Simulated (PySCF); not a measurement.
# C₅H₁₄Si₂: magnetic properties

Computed with PySCF 2.14.0 and routines of our own; the level stands in each step. Atoms count from 0.

### Step 1. The starting structure

21 atoms, charge 0, multiplicity 1; geometry from: GFN2-xTB.

### Step 2. Magnetic properties: GIAO CAM-B3LYP/pcSseg-1

What the job is given:

```
{"job": {"kind": "mag", "xc": "CAM-B3LYP", "basis": "pcSseg-1", "isotopologues": 2}, "charge": 0, "multiplicity": 1}
C     -2.854845     0.402780    -1.035436
C     -1.575415     0.466187    -0.221221
C     -1.260584    -0.744466     0.671670
C      0.180182    -0.749811     0.129472
Si     1.482513    -0.052285     1.328184
Si     3.531189     0.140910     0.281047
C     -0.255695     0.231241    -0.974356
H     -3.723998     0.433449    -0.380883
H     -2.912212     1.244049    -1.723788
H     -2.892934    -0.519046    -1.612855
H     -1.547200     1.397534     0.348789
H     -1.372896    -0.589764     1.743763
H     -1.828454    -1.629326     0.384921
H      0.497720    -1.722988    -0.253582
H      1.487262    -0.945533     2.498869
H      0.974406     1.236418     1.827982
H      3.842638    -1.004854    -0.579708
H      4.621376     0.236067     1.254047
H      3.636463     1.330050    -0.570657
H     -0.410620    -0.252822    -1.938249
H      0.372184     1.109154    -1.126655
```

With the program's defaults for keys left out, this is: GIAO CAM-B3LYP/pcSseg-1 magnetisability, rotational g tensor and spin-rotation constants, non-relativistic, gas phase.

Started as:

```bash
$ OMP_NUM_THREADS=1 python excited_run.py task.json out
```

The driver reads the jobs from task.json and runs them one after another.

**Question.** How long does this first job take on 1 thread of Arm Neoverse V2, shared host, and how much memory does it need?

About 66 s, with a peak of 1.2 GiB.
